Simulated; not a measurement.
# MoSe: energy against volume, part 3 of 4

The task, for MoSe: follow energy and moments against volume.

DFT PBE+U, scalar-relativistic, plane waves, PAW. Earlier steps stand in the parts before.

### 5 V/V0 = 1.04, start: ferromagnetic

Input file input.yaml:

```yaml
crystal:
  lattice:
    - [4.0739281824, 0.0, 0.0]
    - [-2.0369640912, 3.5281252991, 0.0]
    - [0.0, 0.0, 6.9054594149]
  atoms:
    - { symbol: Mo, position: [0.0, 0.0, 0.0], spin: 2.0 }
    - { symbol: Mo, position: [0.0, 0.0, 0.5], spin: 2.0 }
    - { symbol: Se, position: [0.3333333333, 0.6666666667, 0.25] }
    - { symbol: Se, position: [0.6666666667, 0.3333333333, 0.75] }
basis:
  ecutwfc: 420
kpoints:
  mp_grid: { grid: [12, 12, 6] }
hamiltonian:
  xc: pbe
  hubbard: { sites: [{ species: Mo, l: d, u_eff: 4.38 }] }
scf:
  occupations: { method: gaussian, width: 0.1 }
output:
  forces: true
  stress: true
  eigenvalues: true
  populations: true
magnetization:
  spin_polarized: true
```

Started as:

```sh
dft run input.yaml --threads 1 --pin off --max-ram 2560MiB --backend cpu --events-out ev --progress --plain --runs-dir out
```

Output:

```text
Warning: RAYON_NUM_THREADS=1 ignored (pool sized by the plan → 1); use --threads N
Mo: projections on atomic orbitals take those of the free atom [Ar 3d10] 4s2 4p6 4d5 5s1, of charge +0.00 (hamiltonian.pseudopotentials.projection_atoms); the dataset's partial waves leave at most 6.0e-6 of an orbital's norm unspanned inside its sphere
Se: projections on atomic orbitals take those of the free atom [Ar] 3d10 4s2 4p4, of charge +0.00 (hamiltonian.pseudopotentials.projection_atoms); the dataset's partial waves leave at most 2.3e-6 of an orbital's norm unspanned inside its sphere
Engine: dft, x86_64-unknown-linux-gnu
Pseudopotentials: kind: paw
Pseudopotential: Mo, paw, valence charge 14, recommended cutoff 420 eV (normal), Mo.paw
Pseudopotential: Se, paw, valence charge 16, recommended cutoff 420 eV (normal), Se.paw
Functional definition: PBE
  parameter kappa = 0.804
  parameter beta = 0.06672455060314922
  exchange = pbe_x(kappa = kappa, mu = beta*pi^2/3)
  correlation = pbe_c(beta = beta)
Crystal: 4 atoms, lattice volume = 99.254 Å³
Basis set: ecut = 420 eV, 1955 PW (Γ), exchange–correlation on 60×60×96 points (8 copies of the dense FFT grid, shifted against one another)
Bands: 39, of which v1, the nominal top of the filled ones, is band 30 counted from 1 (29 counted from 0)
Symmetry: 24 space group operations
Space group: P63/mmc (ITA 194), of the structure as read, at distance tolerance 4.6e-5 Å
Magnetic group: BNS 194.263 (UNI 1493), of the structure as read, at distance tolerance 4.6e-5 Å
k-points: 76 of 864
Non-local potential: Mo, projectors of the file, l = 0: 3, l = 1: 2, l = 2: 2, l = 3: 1
Non-local potential: Se, projectors of the file, l = 0: 2, l = 1: 2, l = 2: 3, l = 3: 1
PAW form: soft (Blöchl's): semilocal exchange-correlation on the pseudo side does not see the compensation charge
PAW one-centre angular grid: Mo, 590 points (default); XC on 64 Gauss nodes
PAW one-centre angular grid: Se, 590 points (default); XC on 64 Gauss nodes
Initial density: superposition of atomic densities (chi_scale 0.1, normalization cell)
Starting moments: Σ|m| = 4 μB on 2 of 4 sites
Initial wavefunctions: pseudopotential atomic-orbital guess
Functional: x = pbe(κ = 0.804, μ = 0.2195149727645171), c = pbe(β = 0.06672455060314922)
SCF iter   1: F=—  HF=-20839.926223 eV  |F-HF|=—  |Δ(HF+E_count)|=         —  Δρ=4.46e-2 (↑2.99e-2 ↓4.46e-2)  dr2=3.24e0  dr2_m=9.22e-1  M=7.014 μB ∫|m|=7.100 μB  β_m=1.00  ethr=3.10e-3  ⟨swp⟩=5.7  Hψ=20251  notcnv=0
preconditioner: auto → Kerker (q_TF=auto, 2.509 Å⁻¹)  [metal: Δε(μ)=0.007 eV  Ē_g=7.584 eV  σ=0.100 eV  W_gap=0.04  n_scr=22 (ndim 8)  ℏωp=18.3 eV  f_vac=0.000  D(μ)=3.72/eV (n_scr^D=34)]
spin=Collinear: Kerker preconditioning applied to the charge; magnetization (m = ρ↑ − ρ↓) channel mixes plain (no charge-response kernel on spin).
SCF iter   2: F=—  HF=-20841.999795 eV  |F-HF|=—  |Δ(HF+E_count)|=    2.07e0  Δρ=2.36e-2 (↑9.62e-3 ↓2.36e-2)  dr2=1.22e0  dr2_m=1.53e-1  M=7.991 μB ∫|m|=8.362 μB  β_m=1.00  ethr=3.10e-3  ⟨swp⟩=2.2  Hψ=10059  notcnv=0  defer=274
SCF iter   3: F=—  HF=-20842.564060 eV  |F-HF|=—  |Δ(HF+E_count)|=   5.64e-1  Δρ=7.60e-3 (↑6.48e-3 ↓7.60e-3)  dr2=8.71e-2  dr2_m=2.43e-2  M=8.000 μB ∫|m|=8.737 μB  β_m=1.00  ethr=2.04e-3  ⟨swp⟩=2.3  Hψ=8776  notcnv=0  defer=270
SCF iter   4: F=—  HF=-20842.947623 eV  |F-HF|=—  |Δ(HF+E_count)|=   3.84e-1  Δρ=4.68e-3 (↑4.68e-3 ↓2.93e-3)  dr2=2.95e-2  dr2_m=4.17e-3  M=8.000 μB ∫|m|=8.907 μB  β_m=1.00  ethr=1.45e-4  ⟨swp⟩=2.2  Hψ=8491  notcnv=0  defer=267
SCF iter   5: F=—  HF=-20843.154918 eV  |F-HF|=—  |Δ(HF+E_count)|=   2.07e-1  Δρ=1.10e-3 (↑1.10e-3 ↓9.70e-4)  dr2=2.33e-3  dr2_m=3.88e-4  M=8.000 μB ∫|m|=8.977 μB  β_m=0.30  ethr=4.92e-5  ⟨swp⟩=2.2  Hψ=11132  notcnv=0  defer=267
Mixer restart at iter 5: flushing history
spin-set hold released at iteration 5 (site moments contracting): the magnetisation degrees of freedom join the quasi-Newton model from the next iteration; the mixer history was flushed
SCF iter   6: F=—  HF=-20843.263809 eV  |F-HF|=—  |Δ(HF+E_count)|=   1.09e-1  Δρ=1.15e-3 (↑1.15e-3 ↓9.12e-4)  dr2=1.62e-3  dr2_m=6.13e-4  M=8.000 μB ∫|m|=9.016 μB  β_m=0.65  ethr=3.88e-6  ⟨swp⟩=2.0  Hψ=9788  notcnv=0  defer=267
SCF iter   7: F=—  HF=-20843.381485 eV  |F-HF|=—  |Δ(HF+E_count)|=   1.18e-1  Δρ=7.57e-4 (↑7.57e-4 ↓5.73e-4)  dr2=7.46e-4  dr2_m=3.10e-4  M=8.000 μB ∫|m|=9.130 μB  β_m=0.70  ethr=2.69e-6  ⟨swp⟩=2.3  Hψ=11025  notcnv=0  defer=269
SCF iter   8: F=—  HF=-20843.381940 eV  |F-HF|=—  |Δ(HF+E_count)|=   4.55e-4  Δρ=3.54e-4 (↑3.54e-4 ↓2.59e-4)  dr2=2.43e-4  dr2_m=5.71e-5  M=8.000 μB ∫|m|=9.146 μB  β_m=0.80  ethr=1.24e-6  ⟨swp⟩=2.0  Hψ=10415  notcnv=0  defer=271
SCF iter   9: F=—  HF=-20843.382083 eV  |F-HF|=—  |Δ(HF+E_count)|=   1.43e-4  Δρ=8.57e-5 (↑8.19e-5 ↓8.57e-5)  dr2=3.56e-5  dr2_m=1.74e-6  M=8.000 μB ∫|m|=9.156 μB  β_m=0.90  ethr=4.05e-7  ⟨swp⟩=2.5  Hψ=9979  notcnv=0  defer=269
SCF iter  10: F=—  HF=-20843.382102 eV  |F-HF|=—  |Δ(HF+E_count)|=   1.92e-5  Δρ=2.95e-5 (↑2.95e-5 ↓2.85e-5)  dr2=5.65e-6  dr2_m=6.89e-8  M=8.000 μB ∫|m|=9.158 μB  β_m=0.95  ethr=5.94e-8  ⟨swp⟩=2.0  Hψ=7641  notcnv=0  defer=269
SCF iter  11: F=—  HF=-20843.382108 eV  |F-HF|=—  |Δ(HF+E_count)|=   5.17e-6  Δρ=1.12e-5 (↑9.81e-6 ↓1.12e-5)  dr2=5.11e-7  dr2_m=3.56e-8  M=8.000 μB ∫|m|=9.158 μB  β_m=0.97  ethr=9.42e-9  ⟨swp⟩=2.0  Hψ=7443  notcnv=0  defer=269
SCF iter  12: F=-20843.382108 eV  HF=-20843.382108 eV  |F-HF|=1.88e-8  |Δ(HF+E_count)|=   6.56e-7  Δρ=2.65e-6 (↑2.32e-6 ↓2.65e-6)  dr2=2.10e-8  dr2_m=1.27e-9  M=8.000 μB ∫|m|=9.158 μB  ethr=1.67e-10  ⟨swp⟩=6.7  Hψ=22981  notcnv=0
SCF 1 converged in 12 iterations: F = -20843.382108 eV  dr2 = 2.10e-8
SCF converged after 12 iterations
Magnetization: 8.0000 μB (34.0000 up, 26.0000 down)
Absolute magnetization: 9.1259 μB (∫|ρ↑−ρ↓|, with the PAW one-centre terms)
Spin contamination: 0.3911 ħ² per cell (⟨S²⟩ above its minimum at these occupations)
Per-site moments (μB) at R_I (Å): [(3.4642923621766895, 1.203527163333974), (3.46429236217669, 1.203527163333974), (-0.2587261101518838, 1.203527163333974), (-0.25872611015188357, 1.203527163333974)]
Free energy (F): -20843.382108 eV
Harris-Foulkes:  -20843.382108 eV  (|F-HF|=1.88e-8)
Internal energy: -20843.377302 eV  (E = F + TS)
E sigma→0 (E₀):  -20843.379705 eV
Entropy (-TS):   -0.004807 eV (-1.202 meV/atom)
Fermi energy:    10.571849 eV
--- Per-component energies (eV) ---
  E_band       = -1102.017946
  E_kinetic    = 1116.386563
  E_local      = -7136.844266  (includes V_loc(G=0)·N_el)
  E_nonlocal   = -893.360100
  E_hartree    = 3166.190683
  E_xc         = -570.783786
  E_vxc        = -647.952544  (∫ρ·V_xc dr)
  E_hubbard    = 2.955627  (on-site DFT+U / exact-exchange correction)
  E_vhub       = -15.499598  (the Hubbard potential's part of the band-sum identity)
  E_paw        = -10230.614333  (= ΣΔE_a)
  E_vpaw       = 142.865925  (= ΣTr[D̂ρ^β])
  E_aug_tail   = -0.001101  (compensation charges beyond the density's cutoff)
  E_ewald      = -6297.306589
  E_smearing   = -0.004807  (= −TS)
  E_closure    = -0.000000  (closes the sum)
  Σ components = -20843.382108   (vs F -20843.382108, Δ=0.00e0)
--- Forces (eV/Å), atoms counted from 1 ---
  atom   1  Mo    -0.00000000     0.00000000    -0.00000000
  atom   2  Mo    -0.00000000     0.00000000     0.00000000
  atom   3  Se    -0.00000000     0.00000000     0.00000000
  atom   4  Se     0.00000000    -0.00000000     0.00000000
  max |Σ_I F_I| component: 5.78e-30 eV/Å
--- Stress (GPa, compression-positive) ---
       -2.244544       0.000000       0.000000
        0.000000      -2.244544       0.000000
        0.000000       0.000000      -2.599197
  P = ⅓ Tr σ = -2.3628 GPa (-23.628 kbar)
--- Band table (eV; the first three rows and the last of 152) ---
  k-point 0 ↑: bands = ["-51.1314", "-51.1308", "-37.3515", "-37.3515", "-37.3511", "-37.3511", "-37.3487", "-37.3487", "-37.3485", "-37.3485", "-37.3484", "-37.3481", "-25.4299", "-25.3519", "-25.3519", "-25.3428", "-25.3428", "-25.3317", "-3.0830", "-2.3252", "4.2266", "5.5807", "5.7512", "5.7512", "6.7860", "6.7860", "7.0117", "7.0117", "8.4322", "8.4322", "8.8451", "9.0565", "9.0565", "9.3389", "10.8935", "12.3047", "12.3047", "13.0890", "16.6516"]
  k-point 1 ↑: bands = ["-51.1305", "-51.1302", "-37.3515", "-37.3515", "-37.3512", "-37.3512", "-37.3487", "-37.3487", "-37.3485", "-37.3485", "-37.3484", "-37.3481", "-25.4240", "-25.3513", "-25.3513", "-25.3434", "-25.3434", "-25.3388", "-3.0389", "-2.3848", "4.3681", "5.6129", "5.8179", "5.8179", "6.8395", "6.8395", "6.9080", "6.9080", "8.0558", "8.0558", "8.4173", "9.0283", "9.5380", "9.5380", "11.4685", "12.1399", "12.1399", "13.3343", "16.8141"]
  k-point 2 ↑: bands = ["-51.1289", "-51.1289", "-37.3514", "-37.3514", "-37.3512", "-37.3512", "-37.3487", "-37.3487", "-37.3486", "-37.3486", "-37.3484", "-37.3482", "-25.4074", "-25.3581", "-25.3497", "-25.3497", "-25.3451", "-25.3451", "-2.9147", "-2.5394", "4.7593", "5.5870", "6.0108", "6.0108", "6.6369", "6.6369", "6.9972", "6.9972", "7.6033", "7.6033", "7.8923", "8.4108", "10.2814", "10.2814", "11.6842", "11.6842", "12.5121", "13.6684", "16.8803"]
  k-point 75 ↓: bands = ["-48.7702", "-48.7702", "-37.3879", "-37.3879", "-37.3879", "-37.3879", "-37.3873", "-37.3873", "-37.3869", "-37.3869", "-37.3869", "-37.3869", "-22.7534", "-22.7534", "-22.7246", "-22.7246", "-22.7244", "-22.7244", "-2.3948", "-2.3948", "6.5321", "6.5321", "6.6021", "6.6021", "7.6112", "7.6112", "13.4844", "13.4844", "14.2464", "14.2464", "14.2644", "14.2644", "14.7143", "14.7143", "15.7748", "15.7748", "16.0886", "16.0886", "16.2152"]
Occupation matrices written to <dir>
--- Löwdin populations: 4 sites ---
  site symbol       q [e]    m [muB]
     0     Mo     13.4144     4.3208
     1     Mo     13.4144     4.3208
     2     Se     16.4988    -0.3687
     3     Se     16.4988    -0.3687
  spilling = 0.002892 (of n_electrons = 60.000000)
```

Wall time 30 s (1 thread of Intel Xeon Platinum 8488C (Sapphire Rapids), shared host); peak memory 0.88 GiB.

This run gives -5210.8449 eV/atom at zero smearing, pressure -2.36 GPa and no gap on the mesh. Site moments in spheres: Mo +3.46 (×2), Se -0.26 (×2) μB; cell moment 8.00 μB. The log warns that the count of filled bands differs between k-points.

### 6 V/V0 = 1.1, start: ferromagnetic

Edit input.yaml of step 5 so:

```diff
@@ -2,5 +2,5 @@
   lattice:
-    - [4.0739281824, 0.0, 0.0]
-    - [-2.0369640912, 3.5281252991, 0.0]
-    - [0.0, 0.0, 6.9054594149]
+    - [4.1508128322, 0.0, 0.0]
+    - [-2.0754064161, 3.594709359, 0.0]
+    - [0.0, 0.0, 7.0357817489]
   atoms:
```

Started as:

```sh
dft run input.yaml --threads 1 --pin off --max-ram 2560MiB --backend cpu --events-out ev --progress --plain --runs-dir out
```

Output:

```text
Warning: RAYON_NUM_THREADS=1 ignored (pool sized by the plan → 1); use --threads N
Mo: projections on atomic orbitals take those of the free atom [Ar 3d10] 4s2 4p6 4d5 5s1, of charge +0.00 (hamiltonian.pseudopotentials.projection_atoms); the dataset's partial waves leave at most 6.0e-6 of an orbital's norm unspanned inside its sphere
Se: projections on atomic orbitals take those of the free atom [Ar] 3d10 4s2 4p4, of charge +0.00 (hamiltonian.pseudopotentials.projection_atoms); the dataset's partial waves leave at most 2.3e-6 of an orbital's norm unspanned inside its sphere
[... 9 set-up lines as earlier in the session ...]
Crystal: 4 atoms, lattice volume = 104.981 Å³
Basis set: ecut = 420 eV, 2033 PW (Γ), exchange–correlation on 60×60×96 points (8 copies of the dense FFT grid, shifted against one another)
Bands: 39, of which v1, the nominal top of the filled ones, is band 30 counted from 1 (29 counted from 0)
[... 1 set-up line as earlier in the session ...]
Space group: P63/mmc (ITA 194), of the structure as read, at distance tolerance 4.7e-5 Å
Magnetic group: BNS 194.263 (UNI 1493), of the structure as read, at distance tolerance 4.7e-5 Å
k-points: 76 of 864
[... 6 set-up lines as earlier in the session ...]
Starting moments: Σ|m| = 4 μB on 2 of 4 sites
[... 2 set-up lines as earlier in the session ...]
SCF iter   1: F=—  HF=-20839.608682 eV  |F-HF|=—  |Δ(HF+E_count)|=         —  Δρ=4.61e-2 (↑2.95e-2 ↓4.61e-2)  dr2=3.49e0  dr2_m=1.05e0  M=7.362 μB ∫|m|=7.446 μB  β_m=1.00  ethr=3.10e-3  ⟨swp⟩=5.7  Hψ=19849  notcnv=0
preconditioner: auto → Kerker (q_TF=auto, 2.485 Å⁻¹)  [metal: Δε(μ)=0.011 eV  Ē_g=7.354 eV  σ=0.100 eV  W_gap=0.06  n_scr=22 (ndim 8)  ℏωp=17.8 eV  f_vac=0.005  D(μ)=3.38/eV (n_scr^D=22)]
spin=Collinear: Kerker preconditioning applied to the charge; magnetization (m = ρ↑ − ρ↓) channel mixes plain (no charge-response kernel on spin).
SCF iter   2: F=—  HF=-20841.934502 eV  |F-HF|=—  |Δ(HF+E_count)|=    2.33e0  Δρ=2.13e-2 (↑8.08e-3 ↓2.13e-2)  dr2=1.33e0  dr2_m=1.02e-1  M=8.000 μB ∫|m|=8.505 μB  β_m=1.00  ethr=3.10e-3  ⟨swp⟩=2.3  Hψ=10601  notcnv=0  defer=265
SCF iter   3: F=—  HF=-20842.434468 eV  |F-HF|=—  |Δ(HF+E_count)|=   5.00e-1  Δρ=7.23e-3 (↑7.05e-3 ↓7.23e-3)  dr2=7.60e-2  dr2_m=2.80e-2  M=8.000 μB ∫|m|=8.914 μB  β_m=1.00  ethr=2.21e-3  ⟨swp⟩=2.2  Hψ=8516  notcnv=0  defer=263
SCF iter   4: F=—  HF=-20842.816458 eV  |F-HF|=—  |Δ(HF+E_count)|=   3.82e-1  Δρ=4.51e-3 (↑4.51e-3 ↓2.74e-3)  dr2=2.84e-2  dr2_m=4.06e-3  M=8.000 μB ∫|m|=9.093 μB  β_m=1.00  ethr=1.27e-4  ⟨swp⟩=2.7  Hψ=10103  notcnv=0  defer=264
SCF iter   5: F=—  HF=-20843.022745 eV  |F-HF|=—  |Δ(HF+E_count)|=   2.06e-1  Δρ=1.10e-3 (↑1.10e-3 ↓9.30e-4)  dr2=2.15e-3  dr2_m=3.90e-4  M=8.000 μB ∫|m|=9.164 μB  β_m=0.30  ethr=4.73e-5  ⟨swp⟩=2.6  Hψ=11120  notcnv=0  defer=264
Mixer restart at iter 5: flushing history
spin-set hold released at iteration 5 (site moments contracting): the magnetisation degrees of freedom join the quasi-Newton model from the next iteration; the mixer history was flushed
SCF iter   6: F=—  HF=-20843.130410 eV  |F-HF|=—  |Δ(HF+E_count)|=   1.08e-1  Δρ=1.17e-3 (↑1.17e-3 ↓8.59e-4)  dr2=1.53e-3  dr2_m=6.25e-4  M=8.000 μB ∫|m|=9.206 μB  β_m=0.65  ethr=3.59e-6  ⟨swp⟩=2.0  Hψ=9780  notcnv=0  defer=264
SCF iter   7: F=—  HF=-20843.247313 eV  |F-HF|=—  |Δ(HF+E_count)|=   1.17e-1  Δρ=7.68e-4 (↑7.68e-4 ↓5.43e-4)  dr2=7.94e-4  dr2_m=3.19e-4  M=8.000 μB ∫|m|=9.326 μB  β_m=0.69  ethr=2.54e-6  ⟨swp⟩=2.3  Hψ=11020  notcnv=0  defer=265
SCF iter   8: F=—  HF=-20843.247779 eV  |F-HF|=—  |Δ(HF+E_count)|=   4.66e-4  Δρ=3.62e-4 (↑3.62e-4 ↓2.48e-4)  dr2=2.66e-4  dr2_m=6.02e-5  M=8.000 μB ∫|m|=9.343 μB  β_m=0.79  ethr=1.32e-6  ⟨swp⟩=2.0  Hψ=10501  notcnv=0  defer=266
SCF iter   9: F=—  HF=-20843.247919 eV  |F-HF|=—  |Δ(HF+E_count)|=   1.40e-4  Δρ=8.74e-5 (↑8.45e-5 ↓8.74e-5)  dr2=3.70e-5  dr2_m=2.19e-6  M=8.000 μB ∫|m|=9.353 μB  β_m=0.90  ethr=4.43e-7  ⟨swp⟩=2.5  Hψ=9907  notcnv=0  defer=266
SCF iter  10: F=—  HF=-20843.247940 eV  |F-HF|=—  |Δ(HF+E_count)|=   2.07e-5  Δρ=2.90e-5 (↑2.90e-5 ↓2.80e-5)  dr2=6.19e-6  dr2_m=5.39e-8  M=8.000 μB ∫|m|=9.355 μB  β_m=0.95  ethr=6.16e-8  ⟨swp⟩=2.0  Hψ=7635  notcnv=0  defer=268
SCF iter  11: F=—  HF=-20843.247945 eV  |F-HF|=—  |Δ(HF+E_count)|=   5.63e-6  Δρ=1.16e-5 (↑1.04e-5 ↓1.16e-5)  dr2=6.64e-7  dr2_m=3.47e-8  M=8.000 μB ∫|m|=9.355 μB  β_m=0.97  ethr=1.03e-8  ⟨swp⟩=2.0  Hψ=7404  notcnv=0  defer=268
iter 12 met the thresholds in force, and the SCF goes on: an eigenvalue changes by 0.54 meV, over its tolerance of 0.50 meV (output.eigenvalues, Limitations)
SCF iter  12: F=-20843.247946 eV  HF=-20843.247946 eV  |F-HF|=2.72e-8  |Δ(HF+E_count)|=   8.66e-7  Δρ=2.95e-6 (↑2.57e-6 ↓2.95e-6)  dr2=2.74e-8  dr2_m=1.79e-9  M=8.000 μB ∫|m|=9.355 μB  β_m=0.99  ethr=1.67e-10  ⟨swp⟩=7.1  Hψ=23790  notcnv=0
SCF iter  13: F=-20843.247946 eV  HF=-20843.247946 eV  |F-HF|=2.55e-9  |Δ(HF+E_count)|=   3.60e-8  Δρ=7.06e-7 (↑6.95e-7 ↓7.06e-7)  dr2=1.70e-9  dr2_m=1.39e-10  M=8.000 μB ∫|m|=9.355 μB  ethr=4.56e-11  ⟨swp⟩=1.3  Hψ=16778  notcnv=0
SCF 1 converged in 13 iterations: F = -20843.247946 eV  dr2 = 1.70e-9
the search or the solves at the SCF's close seem to have found levels that the self-consistency loop had missed (the run counts 1). By its estimate they hold under 1e-12 electrons; where the run keeps them, the occupations were computed again with them
SCF converged after 13 iterations
an eigenvalue changed by more than its tolerance at an iteration that met the thresholds in force, so the SCF went on 1 time: the last check found none over its tolerance
Magnetization: 8.0000 μB (34.0000 up, 26.0000 down)
Absolute magnetization: 9.3205 μB (∫|ρ↑−ρ↓|, with the PAW one-centre terms)
Spin contamination: 0.4527 ħ² per cell (⟨S²⟩ above its minimum at these occupations)
Per-site moments (μB) at R_I (Å): [(3.547345660100576, 1.2262405643485579), (3.5473456601005773, 1.2262405643485579), (-0.30514707808365776, 1.2262405643485579), (-0.30514707808365765, 1.2262405643485579)]
Free energy (F): -20843.247946 eV
Harris-Foulkes:  -20843.247946 eV  (|F-HF|=2.55e-9)
Internal energy: -20843.242954 eV  (E = F + TS)
E sigma→0 (E₀):  -20843.245450 eV
Entropy (-TS):   -0.004992 eV (-1.248 meV/atom)
Fermi energy:    9.607918 eV
--- Per-component energies (eV) ---
  E_band       = -1147.984212
  E_kinetic    = 1113.354416
  E_local      = -7322.016773  (includes V_loc(G=0)·N_el)
  E_nonlocal   = -893.140437
  E_hartree    = 3236.482301
  E_xc         = -569.280275
  E_vxc        = -645.911368  (∫ρ·V_xc dr)
  E_hubbard    = 2.782954  (on-site DFT+U / exact-exchange correction)
  E_vhub       = -15.761038  (the Hubbard potential's part of the band-sum identity)
  E_paw        = -10230.761155  (= ΣΔE_a)
  E_vpaw       = 142.527821  (= ΣTr[D̂ρ^β])
  E_aug_tail   = -0.001106  (compensation charges beyond the density's cutoff)
  E_ewald      = -6180.662878
  E_smearing   = -0.004992  (= −TS)
  E_closure    = -0.000000  (closes the sum)
  Σ components = -20843.247946   (vs F -20843.247946, Δ=0.00e0)
--- Forces (eV/Å), atoms counted from 1 ---
  atom   1  Mo    -0.00000000     0.00000000    -0.00000000
  atom   2  Mo    -0.00000000     0.00000000     0.00000000
  atom   3  Se     0.00000000     0.00000000    -0.00000000
  atom   4  Se    -0.00000000    -0.00000000     0.00000000
  max |Σ_I F_I| component: 2.31e-18 eV/Å
--- Stress (GPa, compression-positive) ---
       -4.736089       0.000000       0.000000
        0.000000      -4.736089       0.000000
        0.000000       0.000000      -5.482261
  P = ⅓ Tr σ = -4.9848 GPa (-49.848 kbar)
--- Band table (eV; the first three rows and the last of 152) ---
  k-point 0 ↑: bands = ["-51.9735", "-51.9724", "-38.1285", "-38.1285", "-38.1282", "-38.1282", "-38.1262", "-38.1262", "-38.1261", "-38.1260", "-38.1260", "-38.1258", "-26.2530", "-26.1897", "-26.1897", "-26.1826", "-26.1826", "-26.1750", "-3.6414", "-2.9873", "3.7140", "4.9243", "5.1240", "5.1240", "6.0410", "6.0410", "6.2424", "6.2424", "7.5650", "7.5650", "8.0895", "8.2885", "8.2885", "8.3744", "9.8179", "11.2376", "11.2376", "12.2173", "15.7527"]
  k-point 1 ↑: bands = ["-51.9727", "-51.9720", "-38.1285", "-38.1285", "-38.1283", "-38.1283", "-38.1262", "-38.1262", "-38.1260", "-38.1260", "-38.1260", "-38.1258", "-26.2484", "-26.1893", "-26.1893", "-26.1831", "-26.1831", "-26.1807", "-3.6028", "-3.0378", "3.8426", "4.9575", "5.1856", "5.1856", "6.0902", "6.0902", "6.1557", "6.1557", "7.2357", "7.2357", "7.6461", "8.1001", "8.7078", "8.7078", "10.3980", "11.0890", "11.0890", "12.4201", "15.8982"]
  k-point 2 ↑: bands = ["-51.9712", "-51.9710", "-38.1285", "-38.1285", "-38.1283", "-38.1283", "-38.1261", "-38.1261", "-38.1260", "-38.1260", "-38.1260", "-38.1259", "-26.2352", "-26.1960", "-26.1880", "-26.1880", "-26.1845", "-26.1845", "-3.4943", "-3.1697", "4.1996", "4.9453", "5.3629", "5.3629", "5.9239", "5.9239", "6.2357", "6.2357", "6.8073", "6.8073", "7.1131", "7.5456", "9.3899", "9.3899", "10.6760", "10.6760", "11.4127", "12.6523", "15.7939"]
  k-point 75 ↓: bands = ["-49.5902", "-49.5902", "-38.1710", "-38.1710", "-38.1709", "-38.1709", "-38.1705", "-38.1705", "-38.1703", "-38.1703", "-38.1703", "-38.1703", "-23.5617", "-23.5617", "-23.5344", "-23.5344", "-23.5343", "-23.5343", "-3.1183", "-3.1183", "5.9138", "5.9138", "5.9485", "5.9485", "6.9471", "6.9471", "12.7773", "12.7773", "13.4657", "13.4657", "13.4811", "13.4811", "13.8961", "13.8961", "14.8314", "14.8314", "15.0032", "15.0032", "15.2325"]
Occupation matrices written to <dir>
--- Löwdin populations: 4 sites ---
  site symbol       q [e]    m [muB]
     0     Mo     13.4004     4.3774
     1     Mo     13.4004     4.3774
     2     Se     16.5144    -0.4230
     3     Se     16.5144    -0.4230
  spilling = 0.002839 (of n_electrons = 60.000000)
```

Wall time 38 s (1 thread of Intel Xeon Platinum 8488C (Sapphire Rapids), shared host); peak memory 0.93 GiB.

Read-out: -5210.8114 eV/atom at zero smearing, pressure -4.98 GPa and no gap on the mesh. Site moments in spheres: Mo +3.55 (×2), Se -0.31 (×2) μB; cell moment 8.00 μB. The log warns that the count of filled bands differs between k-points.

(Continued in part 4 of 4.)
